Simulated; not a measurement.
# Ta2Sb3: a trial structure relaxed, part 2 of 3

Where does Ta2Sb3 go from the start given, Mg3P2 type (Pn-3m, No. 224)?

DFT PBE, scalar-relativistic, plane waves, PAW. The steps go on from the part before.

### Step 3. Coarse relaxation (candidate A)

File input.yaml:

```yaml
crystal:
  lattice:
    - [6.4501696504, 0.0, 0.0]
    - [0.0, 6.4501696504, 0.0]
    - [0.0, 0.0, 6.4501696504]
  atoms:
    - { symbol: Ta, position: [0.25, 0.25, 0.25] }
    - { symbol: Ta, position: [0.25, 0.75, 0.75] }
    - { symbol: Ta, position: [0.75, 0.75, 0.25] }
    - { symbol: Ta, position: [0.75, 0.25, 0.75] }
    - { symbol: Sb, position: [0.0, 0.5, 0.5] }
    - { symbol: Sb, position: [0.0, 0.5, 0.0] }
    - { symbol: Sb, position: [0.5, 0.0, 0.5] }
    - { symbol: Sb, position: [0.0, 0.0, 0.5] }
    - { symbol: Sb, position: [0.5, 0.0, 0.0] }
    - { symbol: Sb, position: [0.5, 0.5, 0.0] }
basis:
  ecutwfc: 420
kpoints:
  mp_grid: { grid: [4, 4, 4] }
hamiltonian:
  xc: pbe
scf:
  occupations: { method: gaussian, width: 0.1 }
  lower_state_search: "off"
output:
  forces: true
  stress: true
  eigenvalues: true
relax:
  adjacent_minimum: "off"
  f_tol: 0.04
  max_steps: 70
  cell: { stress_tol: 0.4 }
```

The run is started by

```sh
> dft run input.yaml --threads 1 --pin off --max-ram 2560MiB --backend cpu --events-out ev --progress --plain --runs-dir out
```

Log:

```text
Warning: RAYON_NUM_THREADS=1 ignored (pool sized by the plan → 1); use --threads N
Engine: dft, aarch64-unknown-linux-gnu
Pseudopotentials: kind: paw
Pseudopotential: Ta, paw, valence charge 13, recommended cutoff 420 eV (normal), Ta.paw
Pseudopotential: Sb, paw, valence charge 15, recommended cutoff 420 eV (normal), Sb.paw
Functional definition: PBE
  parameter kappa = 0.804
  parameter beta = 0.06672455060314922
  exchange = pbe_x(kappa = kappa, mu = beta*pi^2/3)
  correlation = pbe_c(beta = beta)
Crystal: 10 atoms, lattice volume = 268.357 Å³
Basis set: ecut = 420 eV, 5257 PW (Γ), exchange–correlation on 90×90×90 points (8 copies of the dense FFT grid, shifted against one another)
Bands: 86, of which v1, the nominal top of the filled ones, is band 71 counted from 1 (70 counted from 0)
Symmetry: 48 space group operations
Space group: Pn-3m (ITA 224), of the structure as read, at distance tolerance 6.5e-5 Å
k-points: 10 of 64
Non-local potential: Ta, projectors of the file, l = 0: 3, l = 1: 2, l = 2: 2, l = 3: 1
Non-local potential: Sb, projectors of the file, l = 0: 2, l = 1: 2, l = 2: 2, l = 3: 2
PAW form: soft (Blöchl's): semilocal exchange-correlation on the pseudo side does not see the compensation charge
PAW one-centre angular grid: Ta, 590 points (default); XC on 64 Gauss nodes
PAW one-centre angular grid: Sb, 590 points (default); XC on 64 Gauss nodes
Initial density: superposition of atomic densities (neutral atoms: chi_scale 0, normalization atom), corrected by the library's trained network
Initial wavefunctions: pseudopotential atomic-orbital guess
Functional: x = pbe(κ = 0.804, μ = 0.2195149727645171), c = pbe(β = 0.06672455060314922)
SCF iter   1: F=—  HF=-78627.319441 eV  |F-HF|=—  |Δ(HF+E_count)|=         —  Δρ=8.65e-3  dr2=2.00e-1  ethr=1.77e-3  ⟨swp⟩=6.9  Hψ=3601  notcnv=0  defer=1
preconditioner: auto → LDOS  [metal: Δε(μ)=0.015 eV  Ē_g=5.839 eV  σ=0.100 eV  W_gap=0.08  n_scr=80 (ndim 8)  ℏωp=16.0 eV  f_vac=0.030  D(μ)=18.08/eV (n_scr^D=178)  β→1.0]
SCF iter   2: F=—  HF=-78627.294492 eV  |F-HF|=—  |Δ(HF+E_count)|=   2.49e-2  Δρ=3.76e-3  dr2=3.22e-2  ethr=1.41e-4  ⟨swp⟩=2.0  Hψ=1278  notcnv=0  defer=37
SCF iter   3: F=—  HF=-78627.288198 eV  |F-HF|=—  |Δ(HF+E_count)|=   6.29e-3  Δρ=8.74e-4  dr2=2.30e-3  ethr=2.27e-5  ⟨swp⟩=2.0  Hψ=1537  notcnv=0  defer=37
SCF iter   4: F=—  HF=-78627.288285 eV  |F-HF|=—  |Δ(HF+E_count)|=   8.72e-5  Δρ=2.35e-4  dr2=2.73e-4  ethr=1.62e-6  ⟨swp⟩=2.0  Hψ=1007  notcnv=0  defer=37
SCF iter   5: F=—  HF=-78627.288268 eV  |F-HF|=—  |Δ(HF+E_count)|=   1.66e-5  Δρ=5.28e-5  dr2=9.26e-6  ethr=1.93e-7  ⟨swp⟩=2.0  Hψ=1022  notcnv=0  defer=37
SCF iter   6: F=—  HF=-78627.288178 eV  |F-HF|=—  |Δ(HF+E_count)|=   9.05e-5  Δρ=1.52e-5  dr2=6.34e-7  ethr=6.52e-9  ⟨swp⟩=2.1  Hψ=1385  notcnv=0  defer=37
SCF iter   7: F=-78627.288178 eV  HF=-78627.288178 eV  |F-HF|=3.65e-8  |Δ(HF+E_count)|=   7.75e-8  Δρ=4.36e-6  dr2=8.53e-8  ethr=7.04e-11  ⟨swp⟩=11.6  Hψ=3865  notcnv=0
SCF 1 converged in 7 iterations: F = -78627.288178 eV  dr2 = 8.53e-8
relax step   1: F+E_penalty+E_count = -78627.28817772 eV  Δ(F+E_penalty+E_count) = +0.000e0 eV  max|allowed force component| = 3.932e-18 eV/Å  Δτ_max = 0.0000 Å  P = +6.347 GPa  Ω = 268.357 Å³  (7 SCF iters, dr2 threshold 1.00e-7 eV, accepted)
Crystal: 10 atoms, lattice volume = 309.549 Å³
Basis set: ecut = 420 eV, 6031 PW (Γ), exchange–correlation on 90×90×90 points (8 copies of the dense FFT grid, shifted against one another)
Initial density: handed on by an earlier stage of this run
Initial wavefunctions: those handed on with the density
iter 1 solved again at ethr=9.98e-4 eV; its pass at ethr=3.10e-3 eV (dr2=1.42e0 eV) is discarded
SCF iter   1: F=—  HF=-78627.577447 eV  |F-HF|=—  |Δ(HF+E_count)|=         —  Δρ=1.38e-2  dr2=1.41e0  ethr=9.98e-4  ⟨swp⟩=1.0  Hψ=4744  notcnv=0
preconditioner: auto → LDOS  [metal: Δε(μ)=0.026 eV  Ē_g=5.378 eV  σ=0.100 eV  W_gap=0.15  n_scr=80 (ndim 8)  ℏωp=14.9 eV  f_vac=0.062  D(μ)=17.26/eV (n_scr^D=170)  β→1.0]
SCF iter   2: F=—  HF=-78627.331480 eV  |F-HF|=—  |Δ(HF+E_count)|=   2.46e-1  Δρ=7.25e-3  dr2=1.43e-1  ethr=9.96e-4  ⟨swp⟩=3.0  Hψ=1302  notcnv=0
SCF iter   3: F=—  HF=-78627.314190 eV  |F-HF|=—  |Δ(HF+E_count)|=   1.73e-2  Δρ=3.05e-3  dr2=4.06e-2  ethr=1.01e-4  ⟨swp⟩=2.0  Hψ=1749  notcnv=0  defer=4
SCF iter   4: F=—  HF=-78627.307145 eV  |F-HF|=—  |Δ(HF+E_count)|=   7.04e-3  Δρ=9.69e-4  dr2=7.11e-3  ethr=2.86e-5  ⟨swp⟩=1.6  Hψ=928  notcnv=0  defer=4
SCF iter   5: F=—  HF=-78627.306068 eV  |F-HF|=—  |Δ(HF+E_count)|=   1.08e-3  Δρ=1.48e-4  dr2=1.16e-4  ethr=5.01e-6  ⟨swp⟩=2.0  Hψ=1032  notcnv=0  defer=4
SCF iter   6: F=—  HF=-78627.305988 eV  |F-HF|=—  |Δ(HF+E_count)|=   7.98e-5  Δρ=4.12e-5  dr2=7.10e-6  ethr=8.20e-8  ⟨swp⟩=3.0  Hψ=1582  notcnv=0  defer=4
SCF iter   7: F=-78627.305993 eV  HF=-78627.305993 eV  |F-HF|=2.24e-8  |Δ(HF+E_count)|=   4.31e-6  Δρ=9.96e-6  dr2=4.60e-7  ethr=7.04e-10  ⟨swp⟩=10.3  Hψ=3488  notcnv=0
SCF 2 converged in 7 iterations: F = -78627.305993 eV  dr2 = 4.60e-7
relax step   2: F+E_penalty+E_count = -78627.30599256 eV  Δ(F+E_penalty+E_count) = -1.781e-2 eV  max|allowed force component| = 1.447e-17 eV/Å  Δτ_max = 0.0000 Å  P = -4.697 GPa  Ω = 309.549 Å³  energy of the carried Pulay correction = -9.957e-3 eV  (7 SCF iters, dr2 threshold 1.00e-6 eV, accepted)
Crystal: 10 atoms, lattice volume = 290.579 Å³
Basis set: ecut = 420 eV, 5695 PW (Γ), exchange–correlation on 90×90×90 points (8 copies of the dense FFT grid, shifted against one another)
iter 1 solved again at ethr=1.37e-4 eV; its pass at ethr=3.10e-3 eV (dr2=1.94e-1 eV) is discarded
SCF iter   1: F=—  HF=-78627.682092 eV  |F-HF|=—  |Δ(HF+E_count)|=         —  Δρ=5.44e-3  dr2=1.91e-1  ethr=1.37e-4  ⟨swp⟩=1.0  Hψ=4033  notcnv=0
preconditioner: auto → LDOS  [metal: Δε(μ)=0.002 eV  Ē_g=5.490 eV  σ=0.100 eV  W_gap=0.01  n_scr=80 (ndim 8)  ℏωp=15.4 eV  f_vac=0.033  D(μ)=18.57/eV (n_scr^D=178)  β→1.0]
SCF iter   2: F=—  HF=-78627.643760 eV  |F-HF|=—  |Δ(HF+E_count)|=   3.83e-2  Δρ=2.18e-3  dr2=1.17e-2  ethr=1.35e-4  ⟨swp⟩=2.0  Hψ=1084  notcnv=0
SCF iter   3: F=—  HF=-78627.643621 eV  |F-HF|=—  |Δ(HF+E_count)|=   1.40e-4  Δρ=1.07e-3  dr2=5.37e-3  ethr=8.23e-6  ⟨swp⟩=2.2  Hψ=1578  notcnv=0
SCF iter   4: F=—  HF=-78627.642760 eV  |F-HF|=—  |Δ(HF+E_count)|=   8.61e-4  Δρ=3.80e-4  dr2=1.03e-3  ethr=3.78e-6  ⟨swp⟩=2.1  Hψ=991  notcnv=0
SCF iter   5: F=—  HF=-78627.642581 eV  |F-HF|=—  |Δ(HF+E_count)|=   1.79e-4  Δρ=6.72e-5  dr2=2.97e-5  ethr=7.24e-7  ⟨swp⟩=2.0  Hψ=1050  notcnv=0
SCF iter   6: F=—  HF=-78627.642491 eV  |F-HF|=—  |Δ(HF+E_count)|=   9.02e-5  Δρ=1.29e-5  dr2=5.78e-7  ethr=7.04e-10  ⟨swp⟩=7.3  Hψ=3841  notcnv=0
SCF iter   7: F=-78627.642490 eV  HF=-78627.642490 eV  |F-HF|=3.55e-9  |Δ(HF+E_count)|=   9.97e-8  Δρ=2.76e-6  dr2=2.54e-8  ethr=4.07e-10  ⟨swp⟩=2.5  Hψ=3089  notcnv=0
SCF 3 converged in 7 iterations: F = -78627.642490 eV  dr2 = 2.54e-8
relax step   3: F+E_penalty+E_count = -78627.64249041 eV  Δ(F+E_penalty+E_count) = -3.365e-1 eV  max|allowed force component| = 1.055e-17 eV/Å  Δτ_max = 0.0000 Å  P = -0.667 GPa  Ω = 290.579 Å³  energy of the carried Pulay correction = -5.553e-3 eV  (7 SCF iters, dr2 threshold 1.00e-6 eV, accepted)
Crystal: 10 atoms, lattice volume = 287.663 Å³
Basis set: ecut = 420 eV, 5575 PW (Γ), exchange–correlation on 90×90×90 points (8 copies of the dense FFT grid, shifted against one another)
iter 1 solved again at ethr=3.27e-6 eV; its pass at ethr=3.10e-3 eV (dr2=4.64e-3 eV) is discarded
SCF iter   1: F=—  HF=-78627.649705 eV  |F-HF|=—  |Δ(HF+E_count)|=         —  Δρ=9.16e-4  dr2=5.51e-3  ethr=3.27e-6  ⟨swp⟩=2.0  Hψ=3704  notcnv=0
preconditioner: auto → LDOS  [metal: Δε(μ)=0.010 eV  Ē_g=5.556 eV  σ=0.100 eV  W_gap=0.06  n_scr=80 (ndim 8)  ℏωp=15.5 eV  f_vac=0.034  D(μ)=17.96/eV (n_scr^D=178)  β→1.0]
SCF iter   2: F=—  HF=-78627.648599 eV  |F-HF|=—  |Δ(HF+E_count)|=   1.11e-3  Δρ=3.71e-4  dr2=3.34e-4  ethr=3.27e-6  ⟨swp⟩=2.0  Hψ=1110  notcnv=0
SCF iter   3: F=—  HF=-78627.648505 eV  |F-HF|=—  |Δ(HF+E_count)|=   9.43e-5  Δρ=1.85e-4  dr2=1.56e-4  ethr=2.35e-7  ⟨swp⟩=2.0  Hψ=1578  notcnv=0
SCF iter   4: F=—  HF=-78627.648479 eV  |F-HF|=—  |Δ(HF+E_count)|=   2.58e-5  Δρ=6.40e-5  dr2=2.92e-5  ethr=1.10e-7  ⟨swp⟩=2.1  Hψ=994  notcnv=0
SCF iter   5: F=-78627.648473 eV  HF=-78627.648474 eV  |F-HF|=5.24e-7  |Δ(HF+E_count)|=   5.41e-6  Δρ=1.10e-5  dr2=7.95e-7  ethr=7.04e-10  ⟨swp⟩=6.1  Hψ=3966  notcnv=0
SCF 4 converged in 5 iterations: F = -78627.648473 eV  dr2 = 7.95e-7
relax step   4: F+E_penalty+E_count = -78627.64847317 eV  Δ(F+E_penalty+E_count) = -5.983e-3 eV  max|allowed force component| = 6.592e-18 eV/Å  Δτ_max = 0.0000 Å  P = +0.093 GPa  Ω = 287.663 Å³  energy of the carried Pulay correction = -4.849e-3 eV  (5 SCF iters, dr2 threshold 1.00e-6 eV, accepted)
Initial wavefunctions: pseudopotential atomic-orbital guess (no wavefunctions were taken with the density)
iter 1 solved again at ethr=1.40e-7 eV; its pass at ethr=3.10e-3 eV (dr2=1.99e-4 eV) is discarded
SCF iter   1: F=—  HF=-78627.651446 eV  |F-HF|=—  |Δ(HF+E_count)|=         —  Δρ=2.41e-4  dr2=7.10e-6  ethr=1.40e-7  ⟨swp⟩=3.3  Hψ=5642  notcnv=0
preconditioner: auto → LDOS  [metal: Δε(μ)=0.009 eV  Ē_g=5.564 eV  σ=0.100 eV  W_gap=0.05  n_scr=80 (ndim 8)  ℏωp=15.5 eV  f_vac=0.035  D(μ)=17.86/eV (n_scr^D=178)  β→1.0]
SCF iter   2: F=—  HF=-78627.653282 eV  |F-HF|=—  |Δ(HF+E_count)|=   1.84e-3  Δρ=9.89e-6  dr2=1.67e-7  ethr=5.00e-9  ⟨swp⟩=3.0  Hψ=1751  notcnv=0
SCF iter   3: F=—  HF=-78627.653282 eV  |F-HF|=—  |Δ(HF+E_count)|=   1.34e-8  Δρ=3.83e-6  dr2=4.02e-8  ethr=4.51e-12  ⟨swp⟩=8.4  Hψ=3759  notcnv=0
SCF iter   4: F=-78627.653282 eV  HF=-78627.653282 eV  |F-HF|=3.70e-9  |Δ(HF+E_count)|=   1.78e-8  Δρ=1.03e-6  dr2=1.53e-9  ethr=4.51e-12  ⟨swp⟩=3.0  Hψ=3292  notcnv=0
SCF 5 converged in 4 iterations: F = -78627.653282 eV  dr2 = 1.53e-9
relax step   5: F+E_penalty+E_count = -78627.65328185 eV  Δ(F+E_penalty+E_count) = -4.809e-3 eV  max|allowed force component| = 6.534e-18 eV/Å  Δτ_max = 0.0000 Å  P = +0.092 GPa  Ω = 287.663 Å³  stress off target by 9.22e-2 GPa  SCF on the basis re-selected at this cell (its energy is not comparable with the rows above)  (4 SCF iters)
basis re-selected at this cell: Δ(F+E_penalty+E_count) = -4.809e-3 eV, ΔP = -0.001 GPa vs the last step (what re-selecting the basis moved, of the pressure what is left beyond the Pulay correction that the steps carried, after the strain that the cell walked since its last selection, with what the two solves' SCF thresholds leave and, on support functions, any second-order correction that the steps lacked; it is no measure of the basis error at this ecutwfc). This SCF's stress stands 9.22e-2 GPa from its target on what of the cell is left free (relax.cell.stress_tol is 4.00e-1 GPa) and its largest allowed force component is 6.53e-18 eV/Å (relax.f_tol is 4.00e-2 eV/Å): within both
SCF converged after 4 iterations
Free energy (F): -78627.653282 eV
Harris-Foulkes:  -78627.653282 eV  (|F-HF|=3.70e-9)
Internal energy: -78627.564003 eV  (E = F + TS)
E sigma→0 (E₀):  -78627.608643 eV
Entropy (-TS):   -0.089279 eV (-8.928 meV/atom)
Fermi energy:    10.652909 eV
--- Per-component energies (eV) ---
  E_band       = -1815.199995
  E_kinetic    = 2703.472830
  E_local      = -14145.467827  (includes V_loc(G=0)·N_el)
  E_nonlocal   = 2239.941621
  E_hartree    = 6103.212421
  E_xc         = -1697.343912
  E_vxc        = -1384.754898  (∫ρ·V_xc dr)
  E_paw        = -61047.958460  (= ΣΔE_a)
  E_vpaw       = -3434.817998  (= ΣTr[D̂ρ^β])
  E_aug_tail   = 0.000615  (compensation charges beyond the density's cutoff)
  E_ewald      = -12783.421290
  E_smearing   = -0.089279  (= −TS)
  E_closure    = -0.000000  (closes the sum)
  Σ components = -78627.653282   (vs F -78627.653282, Δ=0.00e0)
--- Forces (eV/Å), atoms counted from 1 ---
  atom   1  Ta     0.00000000     0.00000000     0.00000000
  atom   2  Ta    -0.00000000    -0.00000000     0.00000000
  atom   3  Ta     0.00000000    -0.00000000     0.00000000
  atom   4  Ta     0.00000000    -0.00000000     0.00000000
  atom   5  Sb    -0.00000000    -0.00000000     0.00000000
  atom   6  Sb     0.00000000     0.00000000     0.00000000
  atom   7  Sb    -0.00000000    -0.00000000    -0.00000000
  atom   8  Sb     0.00000000     0.00000000     0.00000000
  atom   9  Sb     0.00000000     0.00000000    -0.00000000
  atom  10  Sb    -0.00000000    -0.00000000    -0.00000000
  max |Σ_I F_I| component: 2.31e-18 eV/Å
--- Stress (GPa, compression-positive) ---
        0.092187      -0.000000       0.000000
       -0.000000       0.092187      -0.000000
        0.000000      -0.000000       0.092187
  P = ⅓ Tr σ = 0.0922 GPa (0.922 kbar)
--- Band table (eV; the first three rows and the last of 10) ---
  k-point 0: bands = ["-57.9212", "-57.9211", "-57.9211", "-57.9211", "-24.5996", "-24.5960", "-24.5960", "-24.5960", "-24.3499", "-24.3499", "-24.3467", "-24.3467", "-24.3467", "-24.3465", "-24.3465", "-24.3465", "-18.2365", "-18.2147", "-18.2147", "-18.1932", "-18.1932", "-18.1932", "-18.1774", "-18.1774", "-18.1774", "-18.1576", "-18.1576", "-18.1309", "-18.1309", "-18.1309", "-18.1276", "-18.1276", "-18.1276", "-18.1207", "-18.1207", "-18.1207", "-18.1181", "-18.1181", "-18.1181", "-18.1150", "-18.0996", "-18.0794", "-18.0794", "-18.0717", "-18.0717", "-18.0699", "-1.0528", "0.7599", "0.7599", "1.9369", "1.9369", "3.2681", "4.7614", "4.7614", "4.7614", "6.8616", "6.8616", "6.8616", "7.4450", "7.4450", "7.4450", "9.0251", "9.0251", "9.0251", "9.2592", "9.6433", "9.6433", "9.6433", "9.9327", "9.9327", "9.9327", "10.5336", "10.5336", "11.0767", "11.0767", "11.0767", "11.2883", "11.2883", "11.2883", "12.4484", "13.5442", "13.5442", "13.5442", "13.5630", "13.5630", "15.0318"]
  k-point 1: bands = ["-57.9212", "-57.9211", "-57.9211", "-57.9211", "-24.5990", "-24.5965", "-24.5960", "-24.5960", "-24.3495", "-24.3494", "-24.3472", "-24.3470", "-24.3467", "-24.3467", "-24.3465", "-24.3465", "-18.2308", "-18.2160", "-18.2037", "-18.1909", "-18.1901", "-18.1901", "-18.1795", "-18.1789", "-18.1789", "-18.1626", "-18.1507", "-18.1303", "-18.1303", "-18.1294", "-18.1278", "-18.1278", "-18.1263", "-18.1222", "-18.1220", "-18.1220", "-18.1196", "-18.1190", "-18.1190", "-18.1123", "-18.1074", "-18.0870", "-18.0793", "-18.0754", "-18.0717", "-18.0710", "-0.8563", "0.3955", "0.8856", "1.6946", "2.0365", "2.7932", "4.9435", "4.9435", "5.8220", "6.4627", "6.4627", "7.3758", "7.5381", "7.5381", "7.6538", "8.3183", "8.4489", "8.4489", "9.3576", "9.6616", "10.0055", "10.0055", "10.1505", "10.2472", "10.4972", "10.4972", "10.6048", "10.9746", "10.9878", "11.1986", "11.1986", "11.4972", "11.4972", "12.0714", "13.0384", "13.1005", "13.1005", "13.6067", "13.8490", "14.5113"]
  k-point 2: bands = ["-57.9212", "-57.9212", "-57.9211", "-57.9211", "-24.5978", "-24.5978", "-24.5960", "-24.5960", "-24.3483", "-24.3483", "-24.3482", "-24.3482", "-24.3467", "-24.3467", "-24.3465", "-24.3465", "-18.2213", "-18.2213", "-18.1861", "-18.1861", "-18.1837", "-18.1837", "-18.1835", "-18.1835", "-18.1789", "-18.1789", "-18.1303", "-18.1303", "-18.1291", "-18.1291", "-18.1280", "-18.1280", "-18.1255", "-18.1255", "-18.1243", "-18.1243", "-18.1230", "-18.1230", "-18.1194", "-18.1194", "-18.1027", "-18.1027", "-18.0786", "-18.0786", "-18.0716", "-18.0716", "-0.3092", "-0.3092", "1.2373", "1.2373", "2.3229", "2.3229", "5.2509", "5.2509", "5.9817", "5.9817", "7.3762", "7.3762", "7.6509", "7.6509", "8.0807", "8.0807", "8.4725", "8.4725", "8.4858", "8.4858", "10.3283", "10.3283", "10.4974", "10.4974", "10.7876", "10.7876", "10.8047", "10.8047", "10.8872", "10.8872", "11.4651", "11.4651", "11.7395", "11.7395", "12.4385", "12.4385", "13.6973", "13.6973", "13.9628", "13.9628"]
  k-point 9: bands = ["-57.9211", "-57.9211", "-57.9211", "-57.9211", "-24.5987", "-24.5963", "-24.5963", "-24.5963", "-24.3488", "-24.3488", "-24.3488", "-24.3468", "-24.3468", "-24.3468", "-24.3463", "-24.3463", "-18.1883", "-18.1854", "-18.1854", "-18.1817", "-18.1708", "-18.1708", "-18.1700", "-18.1700", "-18.1700", "-18.1688", "-18.1688", "-18.1688", "-18.1336", "-18.1336", "-18.1336", "-18.1317", "-18.1317", "-18.1317", "-18.1247", "-18.1247", "-18.1247", "-18.1173", "-18.1173", "-18.1173", "-18.0927", "-18.0927", "-18.0927", "-18.0915", "-18.0915", "-18.0915", "0.4541", "0.4541", "0.4541", "1.1533", "1.1533", "1.1533", "5.7330", "7.1040", "7.1524", "7.1524", "7.1524", "7.5894", "7.5894", "7.7769", "7.7769", "7.7769", "9.2349", "9.2349", "9.2349", "9.8183", "9.8183", "9.8183", "9.8278", "9.8278", "10.2799", "10.2962", "10.2962", "10.2962", "10.6733", "10.6733", "10.8182", "10.8182", "10.8182", "11.2955", "11.2955", "11.2955", "13.8112", "13.8112", "13.8112", "14.3290"]
--- Relaxed structure (4 steps of the walk, 4 accepted, 1 SCFs on fresh bases) ---
  F+E_penalty+E_count = -78627.65328185 eV   max|allowed force component| = 6.534e-18 eV/Å   (the final SCF, on the basis selected at the relaxed cell)
  cell:  # Å, volume = 287.6626 Å³
    - [6.601274423017028, 8.9876730738071e-34, 7.7037197775489426e-34]
    - [1.925929944387236e-33, 6.601274423017027, 7.703719777548943e-34]
    - [-1.2839532962581571e-33, 7.703719777548943e-34, 6.601274423017027]
  atoms:
    - { symbol: Ta, position: [0.25, 0.25, 0.25] }
    - { symbol: Ta, position: [0.25, 0.75, 0.75] }
    - { symbol: Ta, position: [0.7500000000000001, 0.75, 0.25] }
    - { symbol: Ta, position: [0.7500000000000001, 0.25, 0.75] }
    - { symbol: Sb, position: [-1.340079341863276e-34, 0.5, 0.5] }
    - { symbol: Sb, position: [-2.0794100004223376e-35, 0.5, 9.164916474330353e-34] }
    - { symbol: Sb, position: [0.5, 2.4562969882524602e-34, 0.5] }
    - { symbol: Sb, position: [5.509649213982454e-35, -1.350673699629287e-34, 0.5] }
    - { symbol: Sb, position: [0.5, -1.0656563169407538e-35, -7.655424604153708e-34] }
    - { symbol: Sb, position: [0.5, 0.5, -7.008605043958765e-35] }
```

Wall time 78 s (1 thread of Arm Neoverse V2, shared host); peak memory 0.59 GiB.

Relaxation path:

| step | energy from step 1 (eV/cell) | largest force component (eV/Å) | pressure (GPa) | volume (Å³) |
| --- | --- | --- | --- | --- |
| 1 | 0.0000 | 0.0000 | 6.35 | 268.36 |
| 2 | -0.0178 | 0.0000 | -4.70 | 309.55 |
| 3 | -0.3543 | 0.0000 | -0.67 | 290.58 |
| 4 | -0.3603 | 0.0000 | 0.09 | 287.66 |
| 5 | -0.3651 | 0.0000 | 0.09 | 287.66 |

Step 1 is the start. Step 5 repeats the geometry before it on a plane-wave basis chosen anew for that cell, so its energy need not be comparable with the rows above.

|  | before | after | change |
| --- | --- | --- | --- |
| a (Å) | 6.450 | 6.601 | +2.3 % |
| b (Å) | 6.450 | 6.601 | +2.3 % |
| c (Å) | 6.450 | 6.601 | +2.3 % |
| volume (Å³/atom) | 26.84 | 28.77 | +7.2 % |
| shortest distance (Å) | 2.793 | 2.858 | +2.3 % |
| space group (0.01 Å) | Pn-3m | Pn-3m | same |

The run keeps the 48 symmetry operations of the start, so it could not have lowered the symmetry.

(Continued in part 3 of 3.)
